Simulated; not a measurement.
# SnSbS: what a guessed cell relaxes into, part 3 of 3

The task: take a trial cell of SnSbS to zero force and stress.

DFT PBE, scalar-relativistic, plane waves, PAW. Earlier steps stand in the parts before.

## (5) Relaxing again on a mesh for the new cell

Contents of input.yaml:

```yaml
crystal:
  lattice:
    - [5.0060181235, -3.0e-09, 0.0]
    - [-2.5030090591, 4.3353388683, 0.0]
    - [0.0, 0.0, 6.82244133]
  atoms:
    - { symbol: Sn, position: [0.3333333333, 0.6666666667, 0.75] }
    - { symbol: Sn, position: [0.6666666667, 0.3333333333, 0.25] }
    - { symbol: Sb, position: [0.3333333333, 0.6666666667, 0.25] }
    - { symbol: Sb, position: [0.6666666667, 0.3333333333, 0.75] }
    - { symbol: S, position: [0.0, 0.0, 0.0] }
    - { symbol: S, position: [0.0, 0.0, 0.5] }
basis:
  ecutwfc: 420
kpoints:
  mp_grid: { grid: [12, 12, 6] }
hamiltonian:
  xc: pbe
scf:
  occupations: { method: gaussian, width: 0.1 }
output:
  forces: true
  stress: true
  eigenvalues: true
relax:
  adjacent_minimum: "off"
  f_tol: 0.01
  max_steps: 80
  cell: { stress_tol: 0.05 }
```

Run with:

```bash
$ dft run input.yaml --threads 1 --pin off --max-ram 2560MiB --backend cpu --events-out ev --progress --plain --runs-dir out
```

Output:

```text
Warning: RAYON_NUM_THREADS=1 ignored (pool sized by the plan → 1); use --threads N
Engine: dft, x86_64-unknown-linux-gnu
Pseudopotentials: kind: paw
Pseudopotential: Sn, paw, valence charge 14, recommended cutoff 420 eV (normal), Sn.paw
Pseudopotential: Sb, paw, valence charge 15, recommended cutoff 420 eV (normal), Sb.paw
Pseudopotential: S, paw, valence charge 6, recommended cutoff 420 eV (normal), S.paw
Functional definition: PBE
  parameter kappa = 0.804
  parameter beta = 0.06672455060314922
  exchange = pbe_x(kappa = kappa, mu = beta*pi^2/3)
  correlation = pbe_c(beta = beta)
Crystal: 6 atoms, lattice volume = 148.066 Å³
Basis set: ecut = 420 eV, 2897 PW (Γ), exchange–correlation on 72×72×96 points (8 copies of the dense FFT grid, shifted against one another)
Bands: 42, of which v1, the nominal top of the filled ones, is band 35 counted from 1 (34 counted from 0)
Symmetry: 24 space group operations
Space group: P63/mmc (ITA 194), of the structure as read, at distance tolerance 5.3e-5 Å
k-points: 76 of 864
Non-local potential: Sn, projectors of the file, l = 0: 2, l = 1: 2, l = 2: 2, l = 3: 2
Non-local potential: Sb, projectors of the file, l = 0: 2, l = 1: 2, l = 2: 2, l = 3: 2
Non-local potential: S, projectors of the file, l = 0: 2, l = 1: 2, l = 2: 2
PAW form: soft (Blöchl's): semilocal exchange-correlation on the pseudo side does not see the compensation charge
PAW one-centre angular grid: Sn, 590 points (default); XC on 64 Gauss nodes
PAW one-centre angular grid: Sb, 590 points (default); XC on 64 Gauss nodes
PAW one-centre angular grid: S, 110 points (default); XC on 64 Gauss nodes
Initial density: superposition of atomic densities (neutral atoms: chi_scale 0, normalization atom), corrected by the library's trained network
Initial wavefunctions: pseudopotential atomic-orbital guess
Functional: x = pbe(κ = 0.804, μ = 0.2195149727645171), c = pbe(β = 0.06672455060314922)
SCF iter   1: F=—  HF=-26819.697532 eV  |F-HF|=—  |Δ(HF+E_count)|=         —  Δρ=2.30e-3  dr2=5.94e-3  ethr=1.77e-3  ⟨swp⟩=7.7  Hψ=13493  notcnv=0
preconditioner: auto → Kerker (q_TF=auto, 2.408 Å⁻¹)  [metal: Δε(μ)=0.005 eV  Ē_g=13.979 eV  σ=0.100 eV  W_gap=0.03  n_scr=34 (ndim 8)  ℏωp=21.6 eV  f_vac=0.000  D(μ)=5.44/eV (n_scr^D=40)]
SCF iter   2: F=—  HF=-26819.695178 eV  |F-HF|=—  |Δ(HF+E_count)|=   2.35e-3  Δρ=1.30e-3  dr2=2.24e-3  ethr=8.48e-6  ⟨swp⟩=2.2  Hψ=5969  notcnv=0
SCF iter   3: F=—  HF=-26819.695703 eV  |F-HF|=—  |Δ(HF+E_count)|=   5.24e-4  Δρ=3.52e-4  dr2=2.01e-4  ethr=3.20e-6  ⟨swp⟩=2.3  Hψ=4589  notcnv=0
SCF iter   4: F=—  HF=-26819.695663 eV  |F-HF|=—  |Δ(HF+E_count)|=   3.92e-5  Δρ=1.57e-4  dr2=3.80e-5  ethr=2.88e-7  ⟨swp⟩=2.3  Hψ=5219  notcnv=0
SCF iter   5: F=—  HF=-26819.695705 eV  |F-HF|=—  |Δ(HF+E_count)|=   4.18e-5  Δρ=4.14e-5  dr2=2.20e-6  ethr=5.43e-8  ⟨swp⟩=2.0  Hψ=5728  notcnv=0
SCF iter   6: F=—  HF=-26819.695705 eV  |F-HF|=—  |Δ(HF+E_count)|=   4.23e-7  Δρ=1.33e-5  dr2=2.51e-7  ethr=3.14e-9  ⟨swp⟩=2.4  Hψ=5700  notcnv=0
SCF iter   7: F=-26819.695705 eV  HF=-26819.695705 eV  |F-HF|=4.73e-9  |Δ(HF+E_count)|=   4.08e-8  Δρ=2.49e-6  dr2=8.07e-9  ethr=1.43e-10  ⟨swp⟩=8.1  Hψ=13230  notcnv=0
SCF 1 converged in 7 iterations: F = -26819.695705 eV  dr2 = 8.07e-9
relax step   1: F+E_penalty+E_count = -26819.69570466 eV  Δ(F+E_penalty+E_count) = +0.000e0 eV  max|allowed force component| = 3.547e-17 eV/Å  Δτ_max = 0.0000 Å  P = +0.010 GPa  Ω = 148.066 Å³  (7 SCF iters, dr2 threshold 1.00e-7 eV, accepted)
Crystal: 6 atoms, lattice volume = 148.069 Å³
Initial density: handed on by an earlier stage of this run
Initial wavefunctions: those handed on with the density
iter 1 solved again at ethr=1.29e-7 eV; its pass at ethr=3.10e-3 eV (dr2=9.02e-5 eV) is discarded
SCF iter   1: F=—  HF=-26819.695751 eV  |F-HF|=—  |Δ(HF+E_count)|=         —  Δρ=1.75e-4  dr2=9.22e-5  ethr=1.29e-7  ⟨swp⟩=2.0  Hψ=15010  notcnv=0
preconditioner: auto → Kerker (q_TF=auto, 2.408 Å⁻¹)  [metal: Δε(μ)=0.003 eV  Ē_g=13.985 eV  σ=0.100 eV  W_gap=0.02  n_scr=34 (ndim 8)  ℏωp=21.6 eV  f_vac=0.000  D(μ)=5.52/eV (n_scr^D=40)]
SCF iter   2: F=—  HF=-26819.695788 eV  |F-HF|=—  |Δ(HF+E_count)|=   3.71e-5  Δρ=8.52e-5  dr2=2.61e-5  ethr=1.29e-7  ⟨swp⟩=1.0  Hψ=3192  notcnv=0
SCF iter   3: F=—  HF=-26819.695779 eV  |F-HF|=—  |Δ(HF+E_count)|=   8.73e-6  Δρ=1.40e-5  dr2=6.29e-7  ethr=3.73e-8  ⟨swp⟩=1.1  Hψ=3200  notcnv=0
SCF iter   4: F=—  HF=-26819.695780 eV  |F-HF|=—  |Δ(HF+E_count)|=   1.10e-6  Δρ=3.85e-6  dr2=2.23e-8  ethr=8.99e-10  ⟨swp⟩=2.1  Hψ=4288  notcnv=0
iter 5 did not close the SCF: its close was put off for the readings that it lacked (scf_convergence_deferred on its scf_iter line)
SCF iter   5: F=-26819.695780 eV  HF=-26819.695780 eV  |F-HF|=1.13e-10  |Δ(HF+E_count)|=   2.78e-9  Δρ=1.70e-6  dr2=5.66e-9  ethr=3.18e-11  ⟨swp⟩=2.3  Hψ=5547  notcnv=0
SCF iter   6: F=-26819.695780 eV  HF=-26819.695780 eV  |F-HF|=1.53e-10  |Δ(HF+E_count)|=  9.90e-10  Δρ=3.85e-7  dr2=3.79e-10  ethr=8.09e-12  ⟨swp⟩=2.9  Hψ=10859  notcnv=0
SCF 2 converged in 6 iterations: F = -26819.695780 eV  dr2 = 3.79e-10
relax step   2: F+E_penalty+E_count = -26819.69578038 eV  Δ(F+E_penalty+E_count) = -7.572e-5 eV  max|allowed force component| = 5.089e-17 eV/Å  Δτ_max = 0.0000 Å  P = -0.017 GPa  Ω = 148.069 Å³  energy of the carried Pulay correction = -1.028e-6 eV  (6 SCF iters, dr2 threshold 6.84e-9 eV, accepted)
Crystal: 6 atoms, lattice volume = 146.509 Å³
Basis set: ecut = 420 eV, 2895 PW (Γ), exchange–correlation on 72×72×96 points (8 copies of the dense FFT grid, shifted against one another)
iter 1 solved again at ethr=5.08e-4 eV; its pass at ethr=3.10e-3 eV (dr2=3.56e-1 eV) is discarded
SCF iter   1: F=—  HF=-26819.798500 eV  |F-HF|=—  |Δ(HF+E_count)|=         —  Δρ=1.10e-2  dr2=3.55e-1  ethr=5.08e-4  ⟨swp⟩=1.0  Hψ=16572  notcnv=0
preconditioner: auto → Kerker (q_TF=auto, 2.412 Å⁻¹)  [metal: Δε(μ)=0.011 eV  Ē_g=13.999 eV  σ=0.100 eV  W_gap=0.06  n_scr=34 (ndim 8)  ℏωp=21.7 eV  f_vac=0.000  D(μ)=4.86/eV (n_scr^D=34)]
SCF iter   2: F=—  HF=-26819.755396 eV  |F-HF|=—  |Δ(HF+E_count)|=   4.31e-2  Δρ=5.36e-3  dr2=1.04e-1  ethr=5.07e-4  ⟨swp⟩=1.0  Hψ=3192  notcnv=0
SCF iter   3: F=—  HF=-26819.737019 eV  |F-HF|=—  |Δ(HF+E_count)|=   1.84e-2  Δρ=8.30e-4  dr2=2.77e-3  ethr=1.49e-4  ⟨swp⟩=1.5  Hψ=3259  notcnv=0
SCF iter   4: F=—  HF=-26819.736657 eV  |F-HF|=—  |Δ(HF+E_count)|=   3.62e-4  Δρ=3.06e-4  dr2=1.40e-4  ethr=3.96e-6  ⟨swp⟩=2.0  Hψ=4267  notcnv=0
SCF iter   5: F=—  HF=-26819.736648 eV  |F-HF|=—  |Δ(HF+E_count)|=   8.24e-6  Δρ=7.03e-5  dr2=8.74e-6  ethr=1.99e-7  ⟨swp⟩=2.7  Hψ=5037  notcnv=0
SCF iter   6: F=—  HF=-26819.736645 eV  |F-HF|=—  |Δ(HF+E_count)|=   3.30e-6  Δρ=2.10e-5  dr2=1.21e-6  ethr=1.25e-8  ⟨swp⟩=2.1  Hψ=5014  notcnv=0
SCF iter   7: F=—  HF=-26819.736645 eV  |F-HF|=—  |Δ(HF+E_count)|=   2.15e-7  Δρ=5.16e-6  dr2=5.54e-8  ethr=1.73e-9  ⟨swp⟩=2.1  Hψ=4371  notcnv=0
SCF iter   8: F=-26819.736645 eV  HF=-26819.736645 eV  |F-HF|=2.48e-9  |Δ(HF+E_count)|=   1.82e-9  Δρ=1.46e-6  dr2=3.35e-9  ethr=2.15e-11  ⟨swp⟩=6.9  Hψ=12787  notcnv=0
SCF 3 converged in 8 iterations: F = -26819.736645 eV  dr2 = 3.35e-9
relax step   3: F+E_penalty+E_count = -26819.73664498 eV  Δ(F+E_penalty+E_count) = -4.086e-2 eV  max|allowed force component| = 7.401e-17 eV/Å  Δτ_max = 0.0000 Å  P = -0.548 GPa  Ω = 146.509 Å³  energy of the carried Pulay correction = +2.733e-4 eV  (8 SCF iters, dr2 threshold 1.50e-8 eV, accepted)
[... from here on, the SCF cycles and remarks between the steps are left out ...]
relax step   4: F+E_penalty+E_count = -26819.78107724 eV  Δ(F+E_penalty+E_count) = -4.443e-2 eV  max|allowed force component| = 1.303e-16 eV/Å  Δτ_max = 0.0000 Å  P = +0.922 GPa  Ω = 141.707 Å³  energy of the carried Pulay correction = +1.188e-3 eV  (7 SCF iters, dr2 threshold 6.00e-7 eV, accepted)
relax step   5: F+E_penalty+E_count = -26819.63638634 eV  Δ(F+E_penalty+E_count) = +1.447e-1 eV  max|allowed force component| = 6.708e-17 eV/Å  Δτ_max = 0.0000 Å  P = +0.959 GPa  Ω = 142.456 Å³  energy of the carried Pulay correction = +1.016e-3 eV  (6 SCF iters, dr2 threshold 6.00e-7 eV, rejected (line search))
relax step   6: F+E_penalty+E_count = -26819.78142322 eV  Δ(F+E_penalty+E_count) = -3.460e-4 eV  max|allowed force component| = 7.401e-17 eV/Å  Δτ_max = 0.0000 Å  P = -1.151 GPa  Ω = 146.685 Å³  energy of the carried Pulay correction = +2.163e-4 eV  (9 SCF iters, accepted)
relax step   7: F+E_penalty+E_count = -26819.79337418 eV  Δ(F+E_penalty+E_count) = -1.195e-2 eV  max|allowed force component| = 1.773e-16 eV/Å  Δτ_max = 0.0000 Å  P = +0.002 GPa  Ω = 143.666 Å³  energy of the carried Pulay correction = +7.976e-4 eV  (6 SCF iters, dr2 threshold 6.00e-7 eV, accepted)
relax step   8: F+E_penalty+E_count = -26819.79348188 eV  Δ(F+E_penalty+E_count) = -1.077e-4 eV  max|allowed force component| = 7.401e-17 eV/Å  Δτ_max = 0.0000 Å  P = +0.006 GPa  Ω = 143.676 Å³  energy of the carried Pulay correction = +7.967e-4 eV  (6 SCF iters, dr2 threshold 4.87e-8 eV, accepted)
relax step   9: F+E_penalty+E_count = -26819.79334642 eV  Δ(F+E_penalty+E_count) = +1.355e-4 eV  max|allowed force component| = 8.327e-17 eV/Å  Δτ_max = 0.0000 Å  P = +0.001 GPa  Ω = 143.676 Å³  stress off target by 6.55e-2 GPa  SCF on the basis re-selected at this cell (its energy is not comparable with the rows above)  (6 SCF iters)
relax step  10: F+E_penalty+E_count = -26819.79337910 eV  Δ(F+E_penalty+E_count) = -3.267e-5 eV  max|allowed force component| = 2.313e-17 eV/Å  Δτ_max = 0.0000 Å  P = -0.000 GPa  Ω = 143.671 Å³  energy of the carried Pulay correction = +9.807e-7 eV  (6 SCF iters, dr2 threshold 1.07e-8 eV, accepted)
iter 1 solved again at ethr=1.57e-7 eV; its pass at ethr=3.10e-3 eV (dr2=1.10e-4 eV) is discarded
SCF iter   1: F=—  HF=-26819.793426 eV  |F-HF|=—  |Δ(HF+E_count)|=         —  Δρ=1.27e-6  dr2=1.65e-9  ethr=1.57e-7  ⟨swp⟩=3.2  Hψ=22250  notcnv=0
eigensolver tolerance schedule: the retry pair's looser diagonalisation over-reported the residual by 66308.96 of it (diagonalisation noise at an unbounded share of the residual, at the tolerance the schedule requests for it); recorded, not acted on — ethr = c·dr2/N_el stays at c = 1.0e-1
preconditioner: auto → Kerker (q_TF=auto, 2.420 Å⁻¹)  [metal: Δε(μ)=0.012 eV  Ē_g=14.048 eV  σ=0.100 eV  W_gap=0.07  n_scr=28 (ndim 8)  ℏωp=21.9 eV  f_vac=0.000  D(μ)=3.90/eV (n_scr^D=22)]
SCF iter   2: F=—  HF=-26819.793377 eV  |F-HF|=—  |Δ(HF+E_count)|=   4.90e-5  Δρ=7.01e-7  dr2=3.59e-10  ethr=2.36e-12  ⟨swp⟩=4.0  Hψ=9786  notcnv=0
SCF iter   3: F=—  HF=-26819.793377 eV  |F-HF|=—  |Δ(HF+E_count)|=  1.20e-10  Δρ=4.68e-7  dr2=1.60e-10  ethr=1.00e-12  ⟨swp⟩=1.0  Hψ=3192  notcnv=0
iter 4 did not close the SCF: its close was put off for the readings that it lacked (scf_convergence_deferred on its scf_iter line)
SCF iter   4: F=-26819.793377 eV  HF=-26819.793377 eV  |F-HF|=3.64e-12  |Δ(HF+E_count)|=  2.55e-11  Δρ=1.32e-7  dr2=1.88e-11  ethr=1.00e-12  ⟨swp⟩=1.0  Hψ=3192  notcnv=0
iter 5 did not close the SCF: its close was put off for the readings that it lacked (scf_convergence_deferred on its scf_iter line)
SCF iter   5: F=-26819.793377 eV  HF=-26819.793377 eV  |F-HF|=0.00e0  |Δ(HF+E_count)|=  7.28e-12  Δρ=5.14e-8  dr2=3.73e-12  ethr=1.00e-12  ⟨swp⟩=1.0  Hψ=3192  notcnv=0
iter 6 did not close the SCF: its close was put off for the readings that it lacked (scf_convergence_deferred on its scf_iter line)
SCF iter   6: F=-26819.793377 eV  HF=-26819.793377 eV  |F-HF|=0.00e0  |Δ(HF+E_count)|=    0.00e0  Δρ=3.24e-8  dr2=1.23e-12  ethr=1.00e-12  ⟨swp⟩=1.0  Hψ=3192  notcnv=0
iter 7 did not close the SCF: its close was put off for the readings that it lacked (scf_convergence_deferred on its scf_iter line)
SCF iter   7: F=-26819.793377 eV  HF=-26819.793377 eV  |F-HF|=1.46e-11  |Δ(HF+E_count)|=  7.28e-12  Δρ=1.61e-8  dr2=3.03e-13  ethr=1.00e-12  ⟨swp⟩=1.0  Hψ=3192  notcnv=0
SCF iter   8: F=-26819.793377 eV  HF=-26819.793377 eV  |F-HF|=7.28e-12  |Δ(HF+E_count)|=  3.64e-12  Δρ=9.03e-9  dr2=9.46e-14  ethr=1.00e-12  ⟨swp⟩=2.0  Hψ=7004  notcnv=0
SCF 11 converged in 8 iterations: F = -26819.793377 eV  dr2 = 9.46e-14
relax step  11: F+E_penalty+E_count = -26819.79337690 eV  Δ(F+E_penalty+E_count) = +2.200e-6 eV  max|allowed force component| = 2.776e-17 eV/Å  Δτ_max = 0.0000 Å  P = -0.000 GPa  Ω = 143.671 Å³  stress off target by 1.72e-3 GPa  SCF on the basis re-selected at this cell (its energy is not comparable with the rows above)  (8 SCF iters)
basis re-selected at this cell: Δ(F+E_penalty+E_count) = +2.200e-6 eV, ΔP = +0.000 GPa vs the last step (what re-selecting the basis moved, of the pressure what is left beyond the Pulay correction that the steps carried, after the strain that the cell walked since its last selection, with what the two solves' SCF thresholds leave and, on support functions, any second-order correction that the steps lacked; it is no measure of the basis error at this ecutwfc). This SCF's stress stands 1.72e-3 GPa from its target on what of the cell is left free (relax.cell.stress_tol is 5.00e-2 GPa) and its largest allowed force component is 2.78e-17 eV/Å (relax.f_tol is 1.00e-2 eV/Å): within both
SCF converged after 8 iterations
Free energy (F): -26819.793377 eV
Harris-Foulkes:  -26819.793377 eV  (|F-HF|=7.28e-12)
Internal energy: -26819.773865 eV  (E = F + TS)
E sigma→0 (E₀):  -26819.783621 eV
Entropy (-TS):   -0.019512 eV (-3.252 meV/atom)
Fermi energy:    9.890736 eV
--- Per-component energies (eV) ---
  E_band       = -466.682350
  E_kinetic    = 993.522104
  E_local      = -5064.509138  (includes V_loc(G=0)·N_el)
  E_nonlocal   = 716.983551
  E_hartree    = 2574.685679
  E_xc         = -1233.966432
  E_vxc        = -556.371840  (∫ρ·V_xc dr)
  E_paw        = -18621.643775  (= ΣΔE_a)
  E_vpaw       = -1705.678377  (= ΣTr[D̂ρ^β])
  E_aug_tail   = -0.000000  (compensation charges beyond the density's cutoff)
  E_ewald      = -6184.845853
  E_smearing   = -0.019512  (= −TS)
  E_closure    = -0.000000  (closes the sum)
  Σ components = -26819.793377   (vs F -26819.793377, Δ=0.00e0)
--- Forces (eV/Å), atoms counted from 1 ---
  atom   1  Sn     0.00000000     0.00000000     0.00000000
  atom   2  Sn    -0.00000000     0.00000000    -0.00000000
  atom   3  Sb     0.00000000     0.00000000     0.00000000
  atom   4  Sb     0.00000000    -0.00000000    -0.00000000
  atom   5  S     -0.00000000     0.00000000     0.00000000
  atom   6  S     -0.00000000    -0.00000000     0.00000000
  max |Σ_I F_I| component: 4.21e-30 eV/Å
--- Stress (GPa, compression-positive) ---
        0.000435       0.000000      -0.000000
        0.000000       0.000435       0.000000
       -0.000000       0.000000      -0.001722
  P = ⅓ Tr σ = -0.0003 GPa (-0.003 kbar)
--- Band table (eV; the first three rows and the last of 76) ---
  k-point 0: bands = ["-19.0900", "-19.0890", "-19.0870", "-19.0870", "-19.0868", "-19.0868", "-19.0768", "-19.0768", "-19.0718", "-19.0718", "-11.5035", "-11.4786", "-11.4608", "-11.4608", "-11.4588", "-11.4588", "-11.4586", "-11.4586", "-11.4486", "-11.4486", "-3.4347", "-1.5196", "0.1073", "0.9431", "3.9546", "5.9018", "6.3202", "6.3202", "6.8265", "6.8265", "7.0570", "7.1519", "8.2302", "8.2302", "8.7750", "9.2362", "9.2362", "10.6034", "12.2295", "12.2295", "14.2457", "14.2457"]
  k-point 1: bands = ["-19.0896", "-19.0888", "-19.0871", "-19.0871", "-19.0869", "-19.0869", "-19.0763", "-19.0763", "-19.0721", "-19.0721", "-11.5024", "-11.4808", "-11.4627", "-11.4627", "-11.4596", "-11.4596", "-11.4562", "-11.4562", "-11.4485", "-11.4485", "-3.3473", "-1.7278", "0.1714", "0.9434", "4.0405", "5.9348", "6.4051", "6.4051", "6.4411", "6.9298", "6.9298", "7.6573", "8.0289", "8.0289", "8.9723", "8.9723", "9.6691", "10.1369", "12.5289", "12.5289", "14.4243", "14.5870"]
  k-point 2: bands = ["-19.0887", "-19.0882", "-19.0872", "-19.0872", "-19.0871", "-19.0871", "-19.0752", "-19.0752", "-19.0728", "-19.0728", "-11.4989", "-11.4864", "-11.4639", "-11.4639", "-11.4617", "-11.4617", "-11.4530", "-11.4530", "-11.4490", "-11.4490", "-3.0910", "-2.1930", "0.3519", "0.8401", "4.2957", "5.5021", "6.4589", "6.6522", "6.6522", "7.1990", "7.1990", "7.6178", "7.6178", "8.3938", "8.3938", "8.8089", "8.9613", "11.4406", "12.6235", "13.2251", "13.2251", "14.4798"]
  k-point 75: bands = ["-19.0878", "-19.0878", "-19.0875", "-19.0875", "-19.0871", "-19.0871", "-19.0743", "-19.0743", "-19.0741", "-19.0741", "-11.4908", "-11.4908", "-11.4591", "-11.4591", "-11.4575", "-11.4575", "-11.4558", "-11.4558", "-11.4528", "-11.4528", "-2.1298", "-2.1298", "0.3889", "0.3889", "1.9209", "1.9209", "6.6573", "6.6573", "7.8784", "7.8784", "8.2856", "8.2856", "9.0329", "9.0329", "9.8112", "9.8112", "10.9651", "10.9651", "12.8134", "12.8134", "13.6399", "13.6399"]
--- Relaxed structure (9 steps of the walk, 8 accepted, 2 SCFs on fresh bases) ---
  F+E_penalty+E_count = -26819.79337690 eV   max|allowed force component| = 2.776e-17 eV/Å   (the final SCF, on the basis selected at the relaxed cell)
  cell:  # Å, volume = 143.6714 Å³
    - [5.213109294538968, -3.155323826990224e-9, -3.581051231779065e-27]
    - [-2.6065546445368932, 4.51468508335318, 5.1238254324998805e-18]
    - [2.6492560006434484e-33, 8.06326782297301e-18, 6.104442801141728]
  atoms:
    - { symbol: Sn, position: [0.3333333333333333, 0.6666666666666666, 0.7499999999999999] }
    - { symbol: Sn, position: [0.6666666666666666, 0.33333333333333337, 0.24999999999999997] }
    - { symbol: Sb, position: [0.3333333333333333, 0.6666666666666666, 0.24999999999999997] }
    - { symbol: Sb, position: [0.6666666666666666, 0.33333333333333337, 0.7499999999999999] }
    - { symbol: S, position: [1.2465565889711014e-34, 3.023298447617334e-35, -1.2276820973496112e-35] }
    - { symbol: S, position: [9.62964972193618e-35, 0.0, 0.49999999999999994] }
```

Wall time 12 min (1 thread of AMD EPYC (Zen 3), shared host); peak memory 0.67 GiB.

Step by step:

| step | E - E(step 1) (eV/cell) | largest force component (eV/Å) | pressure (GPa) | volume (Å³) |
| --- | --- | --- | --- | --- |
| 1 | 0.0000 | 0.0000 | 0.01 | 148.07 |
| 2 | -0.0001 | 0.0000 | -0.02 | 148.07 |
| 3 | -0.0409 | 0.0000 | -0.55 | 146.51 |
| 4 | -0.0854 | 0.0000 | 0.92 | 141.71 |
| 5 | 0.0593 | 0.0000 | 0.96 | 142.46 |
| 6 | -0.0857 | 0.0000 | -1.15 | 146.69 |
| 7 | -0.0977 | 0.0000 | 0.00 | 143.67 |
| 8 | -0.0978 | 0.0000 | 0.01 | 143.68 |
| 9 | -0.0976 | 0.0000 | 0.00 | 143.68 |
| 10 | -0.0977 | 0.0000 | 0.00 | 143.67 |
| 11 | -0.0977 | 0.0000 | 0.00 | 143.67 |

Step 1 is the start. Steps 9, 11 each repeat the geometry before them on a plane-wave basis chosen anew, so the energy can jump there without any move. Step 5 was tried and not accepted.

|  | before | after | change |
| --- | --- | --- | --- |
| a (Å) | 5.006 | 5.213 | +4.1 % |
| b (Å) | 5.006 | 5.213 | +4.1 % |
| c (Å) | 6.822 | 6.104 | -10.5 % |
| volume (Å³/atom) | 24.68 | 23.95 | -3.0 % |
| shortest distance (Å) | 2.890 | 3.010 | +4.1 % |
| space group (0.01 Å) | P6_3/mmc | P6_3/mmc | same |

The run keeps the 24 symmetry operations of the start, so it could not have lowered the symmetry.

## (6) Summary of results

What follows sums up all 3 parts. Changes of volume or cell count from the first structure of part 1.

```
                              quantity                                                                       value
symmetry at the end (tolerance 0.05 Å)                                              space group P6_3/mmc (No. 194)
                     conventional cell  a = 5.213 Å, b = 5.213 Å, c = 6.104 Å, α = 90.00°, β = 90.00°, γ = 120.00°
                                volume                                                               23.95 Å³/atom
     energy over the elements, grey Sn                                                               +0.29 eV/atom
                       gap on the mesh                                                                none (metal)
```

What this shows: The space group P6_3/mmc (No. 194) is kept, and the volume per atom shrinks by 18.9 % from the first guess. With a positive formation energy it can't be a ground state. No finished test with a distortion of lower symmetry is shown, so the end may be a saddle point. Spin-orbit coupling is left out for Sb.
